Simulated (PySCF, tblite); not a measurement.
**C3H10B2N2Si: geometry, infrared bands and NMR shifts**

Aim: predict the infrared bands and NMR shifts of C3H10B2N2Si (`BN1[SiH2]CNB1C=C`).

Computed with tblite 0.8.0 and PySCF 2.14.0, with density-fitted response routines of our own, on a single molecule in the gas phase. Atoms count from 0, in the outputs and in this text.

### 1 Starting geometry

18 atoms, charge 0, multiplicity 1; geometry from: force field or distance geometry start.

Bonds of the start (Å): B0–N1 1.49, N1–Si2 1.80, Si2–C3 1.87, C3–N4 1.45, N4–B5 1.53, B5–C6 1.57, C6–C7 1.34, B5–N1 1.54, B0–H8 1.19, B0–H9 1.20, Si2–H10 1.45, Si2–H11 1.45, C3–H12 1.08, C3–H13 1.12, N4–H14 1.04, C6–H15 1.07, C7–H16 1.11, C7–H17 1.08.

### 2 Optimising the geometry with GFN2-xTB

The job: settings as JSON, then the geometry in Å.

```
{"job": {"kind": "relax", "xc": "GFN2-xTB", "basis": "xTB"}, "charge": 0, "multiplicity": 1}
B      0.472000     2.231000    -0.491800
N      0.707500     1.059100     0.395100
Si     1.987900    -0.029600    -0.259200
C      1.228400    -1.650500     0.290400
N      0.054700    -1.256500     1.047600
B     -0.449100     0.039900     0.400800
C     -1.716900     0.048100    -0.530600
C     -2.870800    -0.235800     0.078000
H     -0.651000     2.488600    -0.774200
H      1.167800     3.184300    -0.304400
H      3.292600     0.196100     0.336000
H      1.990100     0.023900    -1.712700
H      1.007500    -2.321900    -0.531600
H      1.924800    -2.195800     0.983800
H      0.218100    -1.137900     2.066500
H     -1.643400     0.269000    -1.573900
H     -3.780100    -0.239100    -0.558100
H     -2.948900    -0.466600     1.126600
```

Run with:

```sh
> OMP_NUM_THREADS=1 python probes_run.py task.json out
```

The driver reads the jobs from task.json and runs them one after another.

Output:

```text
step      E/eV     max force
  0    -585.99631    3.372
  1    -586.47031    2.414
  2    -586.79331    1.210
  3    -586.92691    1.087
  4    -587.02631    0.773
  5    -587.07217    0.550
  6    -587.12300    0.627
  7    -587.17930    0.685
  8    -587.23580    0.661
  9    -587.30030    0.698
 10    -587.36673    0.716
 11    -587.43271    0.571
 12    -587.48749    0.515
 13    -587.53185    0.440
 14    -587.57641    0.530
 15    -587.62693    0.599
 16    -587.68268    0.614
 17    -587.74226    0.800
 18    -587.75721    1.528
 19    -587.82071    0.598
 20    -587.85348    0.499
 21    -587.89944    0.480
 22    -587.95297    0.499
 23    -587.99067    0.507
 24    -588.04155    0.553
 25    -588.07984    0.541
 26    -588.11055    0.566
 27    -588.15131    0.632
 28    -588.20335    0.534
 29    -588.25558    0.554
 30    -588.28838    0.615
 31    -588.31845    0.466
 32    -588.34115    0.438
 33    -588.36330    0.382
 34    -588.38503    0.392
 35    -588.39942    0.316
 36    -588.41126    0.272
 37    -588.42393    0.223
 38    -588.43382    0.246
 39    -588.44097    0.215
 40    -588.44731    0.223
 41    -588.45471    0.192
 42    -588.46243    0.199
 43    -588.46881    0.187
 44    -588.47325    0.187
 45    -588.47670    0.177
 46    -588.47977    0.159
 47    -588.48248    0.220
 48    -588.48557    0.162
 49    -588.48892    0.118
 50    -588.49123    0.133
 51    -588.49537    0.154
 52    -588.49909    0.151
 53    -588.50255    0.123
 54    -588.50460    0.080
 55    -588.50592    0.087
 56    -588.50730    0.091
 57    -588.50896    0.104
 58    -588.51070    0.103
 59    -588.51221    0.081
 60    -588.51340    0.094
 61    -588.51453    0.087
 62    -588.51583    0.083
 63    -588.51709    0.086
 64    -588.51789    0.052
 65    -588.51829    0.045
 66    -588.51866    0.048
 67    -588.51924    0.062
 68    -588.51998    0.077
 69    -588.52072    0.064
 70    -588.52131    0.067
 71    -588.52182    0.060
 72    -588.52237    0.059
 73    -588.52305    0.057
 74    -588.52372    0.053
 75    -588.52428    0.052
 76    -588.52473    0.048
 77    -588.52512    0.053
 78    -588.52549    0.052
 79    -588.52595    0.050
 80    -588.52651    0.065
 81    -588.52714    0.065
 82    -588.52783    0.057
 83    -588.52858    0.063
 84    -588.52942    0.067
 85    -588.53041    0.064
 86    -588.53150    0.067
 87    -588.53246    0.063
 88    -588.53314    0.047
 89    -588.53361    0.042
 90    -588.53397    0.048
 91    -588.53433    0.050
 92    -588.53473    0.054
 93    -588.53516    0.060
 94    -588.53555    0.037
 95    -588.53587    0.036
 96    -588.53609    0.035
 97    -588.53632    0.030
 98    -588.53654    0.029
 99    -588.53672    0.031
100    -588.53688    0.032
101    -588.53705    0.035
102    -588.53725    0.035
103    -588.53750    0.034
104    -588.53780    0.045
105    -588.53810    0.051
106    -588.53839    0.043
107    -588.53864    0.038
108    -588.53882    0.037
109    -588.53898    0.035
110    -588.53916    0.040
111    -588.53936    0.029
112    -588.53950    0.017
113    -588.53957    0.016
114    -588.53961    0.016
115    -588.53965    0.014
116    -588.53971    0.014
117    -588.53976    0.013
118    -588.53980    0.011
119    -588.53982    0.013
120    -588.53984    0.012
121    -588.53986    0.009
```

Relaxation path: (not every step is listed)

| step | energy from step 0 (eV) | largest force (eV/Å) |
| --- | --- | --- |
| 0 | 0.0000 | 3.3724 |
| 1 | -0.4740 | 2.4139 |
| 2 | -0.7970 | 1.2104 |
| 3 | -0.9306 | 1.0875 |
| 4 | -1.0300 | 0.7727 |
| 5 | -1.0759 | 0.5497 |
| 6 | -1.1267 | 0.6267 |
| 7 | -1.1830 | 0.6847 |
| 8 | -1.2395 | 0.6608 |
| 18 | -1.7609 | 1.5280 |
| 28 | -2.2070 | 0.5342 |
| 38 | -2.4375 | 0.2459 |
| 48 | -2.4893 | 0.1624 |
| 58 | -2.5144 | 0.1029 |
| 68 | -2.5237 | 0.0770 |
| 78 | -2.5292 | 0.0522 |
| 88 | -2.5368 | 0.0466 |
| 98 | -2.5402 | 0.0292 |
| 108 | -2.5425 | 0.0370 |
| 116 | -2.5434 | 0.0136 |
| 117 | -2.5435 | 0.0129 |
| 118 | -2.5435 | 0.0106 |
| 119 | -2.5435 | 0.0128 |
| 120 | -2.5435 | 0.0122 |
| 121 | -2.5435 | 0.0094 |

Distances of close pairs at the start and the end, largest changes first:

| bond | before (Å) | after (Å) | change (Å) |
| --- | --- | --- | --- |
| N4–B5 | 1.534 | 1.389 | -0.145 |
| B0–N1 | 1.488 | 1.404 | -0.084 |
| N1–B5 | 1.542 | 1.470 | -0.071 |
| N1–Si2 | 1.804 | 1.752 | -0.052 |
| Si2–C3 | 1.872 | 1.913 | +0.040 |
| N4–H14 | 1.039 | 1.008 | -0.031 |
| C7–H16 | 1.110 | 1.080 | -0.030 |
| C3–H13 | 1.124 | 1.095 | -0.029 |

The final coordinates are the input of the step that follows.

### 3 Vibrational analysis with GFN2-xTB

The job: settings as JSON, then the geometry in Å.

```
{"job": {"kind": "ir", "xc": "GFN2-xTB", "basis": "xTB"}, "charge": 0, "multiplicity": 1}
B      0.520898     2.189660    -0.786933
N      0.651385     0.851843    -0.380686
Si     2.194073     0.067135    -0.109681
C      1.401034    -1.573941     0.471229
N     -0.021490    -1.313853     0.361647
B     -0.454061    -0.069828    -0.080044
C     -1.969396     0.272830    -0.244017
C     -2.946961    -0.250098     0.486071
H     -0.534037     2.682416    -0.913334
H      1.496145     2.811669    -0.994124
H      2.966560     0.724088     0.949502
H      2.958377    -0.086102    -1.352000
H      1.679757    -2.430416    -0.150882
H      1.661564    -1.836759     1.501657
H     -0.629281    -2.078721     0.608024
H     -2.248003     0.996043    -1.001506
H     -3.986024     0.010747     0.348955
H     -2.749299    -0.960394     1.274467
```

Output:

```text
mode    cm-1     km/mol
  1      51.4      0.19
  2      66.0      0.55
  3     143.8      0.32
  4     188.0      0.39
  5     232.2      0.29
  6     283.2      0.38
  7     310.3      0.17
  8     347.9      4.11
  9     393.8      7.21
 10     450.8      0.68
 11     494.0     39.51
 12     543.7     37.73
 13     546.7     14.03
 14     590.1     44.28
 15     639.7     98.07
 16     644.2     55.89
 17     676.5     65.02
 18     755.9    161.38
 19     774.7    235.12
 20     781.8     44.07
 21     787.4      9.11
 22     857.2    164.22
 23     918.2     14.19
 24     969.0     16.00
 25    1004.9     12.06
 26    1041.8     12.10
 27    1079.8     63.85
 28    1127.0    156.46
 29    1160.4     14.70
 30    1181.6      1.19
 31    1215.0    100.05
 32    1266.4     24.18
 33    1290.6     26.59
 34    1349.6    421.19
 35    1424.5     19.95
 36    1446.0    150.10
 37    1496.9     28.29
 38    1668.1     19.47
 39    2228.8    488.54
 40    2241.4    177.77
 41    2585.7    210.30
 42    2626.1    178.50
 43    2897.5     73.66
 44    2932.8     63.18
 45    3039.3     32.46
 46    3068.9     50.36
 47    3086.1     75.68
 48    3460.1      4.73
```

Hardware: 1 thread of Intel Xeon 6975P-C, shared host.

Which atoms move in the most intense modes:

| cm⁻¹ | km/mol | atoms |
| --- | --- | --- |
| 756 | 161.4 | Si2 33 %, C3 26 % |
| 775 | 235.1 | H11 43 %, H10 40 % |
| 857 | 164.2 | H9 37 %, H8 34 %, B0 27 % |
| 1350 | 421.2 | N1 41 %, B0 39 % |
| 2229 | 488.5 | H11 57 %, H10 39 % |
| 2241 | 177.8 | H10 58 %, H11 40 % |
| 2586 | 210.3 | H9 89 % |
| 2626 | 178.5 | H8 88 % |

### 4 Shielding tensors: PBE0/pcSseg-1

Settings changed since step 3:

```diff
@@ -1,2 +1,2 @@
-{"job": {"kind": "ir", "xc": "GFN2-xTB", "basis": "xTB"}, "charge": 0, "multiplicity": 1}
+{"job": {"kind": "nmr", "xc": "PBE0", "basis": "pcSseg-1"}, "charge": 0, "multiplicity": 1}
 B      0.520898     2.189660    -0.786933
```

Level: GIAO PBE0/pcSseg-1 NMR shielding, non-relativistic, gas phase.

Output:

```text
coarse grid: 15384 points
cycle   1  E = -568.5169144613  dE =  9.302e-01  |g| = 5.142e-01  |ddm| = 3.761e+00
cycle   2  E = -568.4799785816  dE =  3.694e-02  |g| = 6.606e-01  |ddm| = 1.009e+00
cycle   3  E = -568.5814491161  dE = -1.015e-01  |g| = 1.143e-01  |ddm| = 6.345e-01
cycle   4  E = -568.5843427039  dE = -2.894e-03  |g| = 3.186e-02  |ddm| = 1.004e-01
cycle   5  E = -568.5845632403  dE = -2.205e-04  |g| = 1.199e-02  |ddm| = 3.092e-02
cycle   6  E = -568.5845975269  dE = -3.429e-05  |g| = 3.814e-03  |ddm| = 1.183e-02
cycle   7  E = -568.5846009485  dE = -3.422e-06  |g| = 5.321e-04  |ddm| = 3.142e-03
final grid: 143672 points
cycle   8  E = -568.6246297177  dE = -4.262e-05  |g| = 8.636e-03  |ddm| = 3.087e-02
cycle   9  E = -568.6246203399  dE =  9.378e-06  |g| = 1.088e-02  |ddm| = 1.599e-02
cycle  10  E = -568.6246477024  dE = -2.736e-05  |g| = 1.527e-03  |ddm| = 9.046e-03
cycle  11  E = -568.6246482432  dE = -5.408e-07  |g| = 2.522e-04  |ddm| = 1.184e-03
cycle  12  E = -568.6246482557  dE = -1.250e-08  |g| = 1.084e-04  |ddm| = 2.668e-04
cycle  13  E = -568.6246482585  dE = -2.839e-09  |g| = 3.822e-05  |ddm| = 1.224e-04
cycle  14  E = -568.6246482589  dE = -3.438e-10  |g| = 8.073e-06  |ddm| = 3.177e-05
converged SCF energy = -568.6246482589

GIAO shielding tensors (ppm)
atom      isotropic    diamagn.    paramagn.     s11        s22        s33       span
  0 B       52.427     195.141    -142.715     17.967     18.776    120.538    102.572
  1 N      112.274     328.336    -216.062    -22.814    101.005    258.631    281.445
  2 Si     364.587     880.344    -515.758    320.718    354.137    418.905     98.187
  3 C      156.408     249.154     -92.746    136.264    138.221    194.737     58.473
  4 N      167.821     324.709    -156.888     95.889    188.736    218.838    122.948
  5 B       68.898     194.658    -125.760     41.120     69.502     96.071     54.951
  6 C       43.695     259.277    -215.582    -79.347     30.203    180.228    259.575
  7 C       49.766     254.879    -205.113    -73.302     57.320    165.279    238.581
  8 H       25.872      31.548      -5.676     23.630     25.500     28.485      4.855
  9 H       26.092      30.003      -3.911     23.825     25.670     28.780      4.955
 10 H       26.459      29.062      -2.603     23.396     24.320     31.660      8.264
 11 H       26.429      28.914      -2.485     23.257     24.289     31.740      8.483
 12 H       28.700      29.053      -0.353     24.034     26.674     35.391     11.357
 13 H       28.721      29.360      -0.640     23.866     26.800     35.496     11.630
 14 H       27.836      34.630      -6.794     19.975     28.790     34.741     14.766
 15 H       24.918      32.186      -7.267     22.202     24.158     28.395      6.193
 16 H       25.539      28.730      -3.191     22.931     24.742     28.943      6.012
 17 H       25.702      33.310      -7.607     22.154     24.831     30.122      7.969
```

Run time: 27 s. Hardware: 1 thread of Intel Xeon 6975P-C, shared host; peak memory 0.85 GiB.

Shifts follow as δ = σ(reference) − σ, with reference shieldings (ppm) from runs at the same level and on the same kind of geometry: 1H TMS 31.72, 13C TMS 186.9, 29Si TMS 349.2, 15N NH3 267.7, 11B BF3·OEt2 100.1. The references are single molecules in the gas phase, so shifts against H2O, NH3, PH3, H3PO4 or CFCl3 are not on the usual liquid scales and can be off by tens of ppm. Atoms listed in one row are averaged.

| atoms | environment | σ (ppm) | δ (ppm) | δ scaled to CDCl3 |
| --- | --- | --- | --- | --- |
| C6 | alkene CH | 43.7 | 143.2 | 137.9 |
| C7 | terminal =CH2 carbon | 49.8 | 137.2 | 132.0 |
| C3 | sp3 CH2 bonded to N and Si | 156.4 | 30.5 | 27.9 |
| H15 | hydrogen on an alkene CH | 24.92 | 6.80 | 6.51 |
| H16 | hydrogen on a terminal =CH2 carbon | 25.54 | 6.18 | 5.93 |
| H17 | hydrogen on a terminal =CH2 carbon | 25.70 | 6.01 | 5.78 |
| H8, H9 | hydrogen on a boron bonded to N | 25.98 | 5.74 | – |
| H10, H11 | hydrogen on a silicon bonded to C, N, in a 5-membered ring | 26.44 | 5.27 | – |
| H14 | hydrogen on a nitrogen bonded to C, B, in a 5-membered ring | 27.84 | 3.88 | – |
| H12, H13 | hydrogen on an sp3 CH2 bonded to N and Si | 28.71 | 3.01 | 2.94 |
| B0 | boron bonded to N, 2 H | 52.4 | 47.6 | – |
| B5 | boron bonded to C, 2 N, in a 5-membered ring | 68.9 | 31.2 | – |
| N1 | nitrogen bonded to 2 B, Si, in a 5-membered ring | 112.3 | 155.5 | – |
| N4 | nitrogen bonded to C, B, H, in a 5-membered ring | 167.8 | 99.9 | – |
| Si2 | silicon bonded to C, N, 2 H, in a 5-membered ring | 364.6 | -15.4 | – |

The scaled column applies a straight-line fit of computed shieldings to shifts measured in CDCl3 (root-mean-square error 0.16 ppm for H, 1.9 ppm for C).

The run also stored atomic charges by several schemes (e):

| atoms | Mulliken | IAO | Hirshfeld | ESP fit |
| --- | --- | --- | --- | --- |
| B0 | 0.16 | 0.01 | 0.12 | 0.11 |
| N1 | -0.78 | -0.55 | -0.25 | -0.11 |
| Si2 | 0.75 | 0.91 | 0.41 | 0.42 |
| C3 | -0.32 | -0.43 | -0.11 | -0.11 |
| N4 | -0.51 | -0.38 | -0.18 | -0.45 |
| B5 | 0.70 | 0.28 | 0.18 | 0.21 |
| C6 | -0.40 | -0.26 | -0.11 | -0.25 |
| C7 | -0.18 | -0.28 | -0.09 | -0.35 |

Mayer bond orders: B0–N1 1.27, N1–Si2 0.90, Si2–C3 0.91, C3–N4 0.95, N4–B5 1.26, B5–C6 0.93, C6–C7 2.00, B5–N1 0.93.

Ring of atoms N1, Si2, C3, N4, B5: NICS(0) -2.8, NICS(1) -1.9, NICS(1)zz -1.0 ppm (means of both faces).

### 5 Outcome

```
                                                              quantity                                         value
                             strongest single infrared mode (GFN2-xTB)                         2229 cm⁻¹, 489 km/mol
                                          zero-point energy (GFN2-xTB)                                 83.4 kcal/mol
                                13C shifts against TMS (PBE0/pcSseg-1)                        143.2, 137.2, 30.5 ppm
1H shifts against TMS (PBE0/pcSseg-1, means over atoms taken as alike)  6.80, 6.18, 6.01, 5.74, 5.27, 3.88, 3.01 ppm
                           11B shifts against BF3·OEt2 (PBE0/pcSseg-1)                                47.6, 31.2 ppm
                                15N shifts against NH3 (PBE0/pcSseg-1)                               155.5, 99.9 ppm
                               29Si shifts against TMS (PBE0/pcSseg-1)                                     -15.4 ppm
```

**Reading.** The optimisation took 121 steps and gained 2.544 eV; among the close pairs (by a distance rule), N4–B5 changed most, from 1.534 to 1.389 Å. No mode is imaginary among the 48: a minimum at this level. The strongest single mode, at 2229 cm⁻¹, moves mainly H11 and H10. Unscaled tight-binding wavenumbers are off by several per cent, some by more. Its intensities can rank the bands wrongly. The most deshielded carbon is C6 (alkene CH), at 143.2 ppm: an sp2 carbon of a C=C bond. H15 (hydrogen on an alkene CH) lies farthest downfield among hydrogen, at 6.80 ppm; olefinic region. At PBE0/pcSseg-1: The widest tensor belongs to N1: span 281 ppm, with a paramagnetic part of -216 ppm.
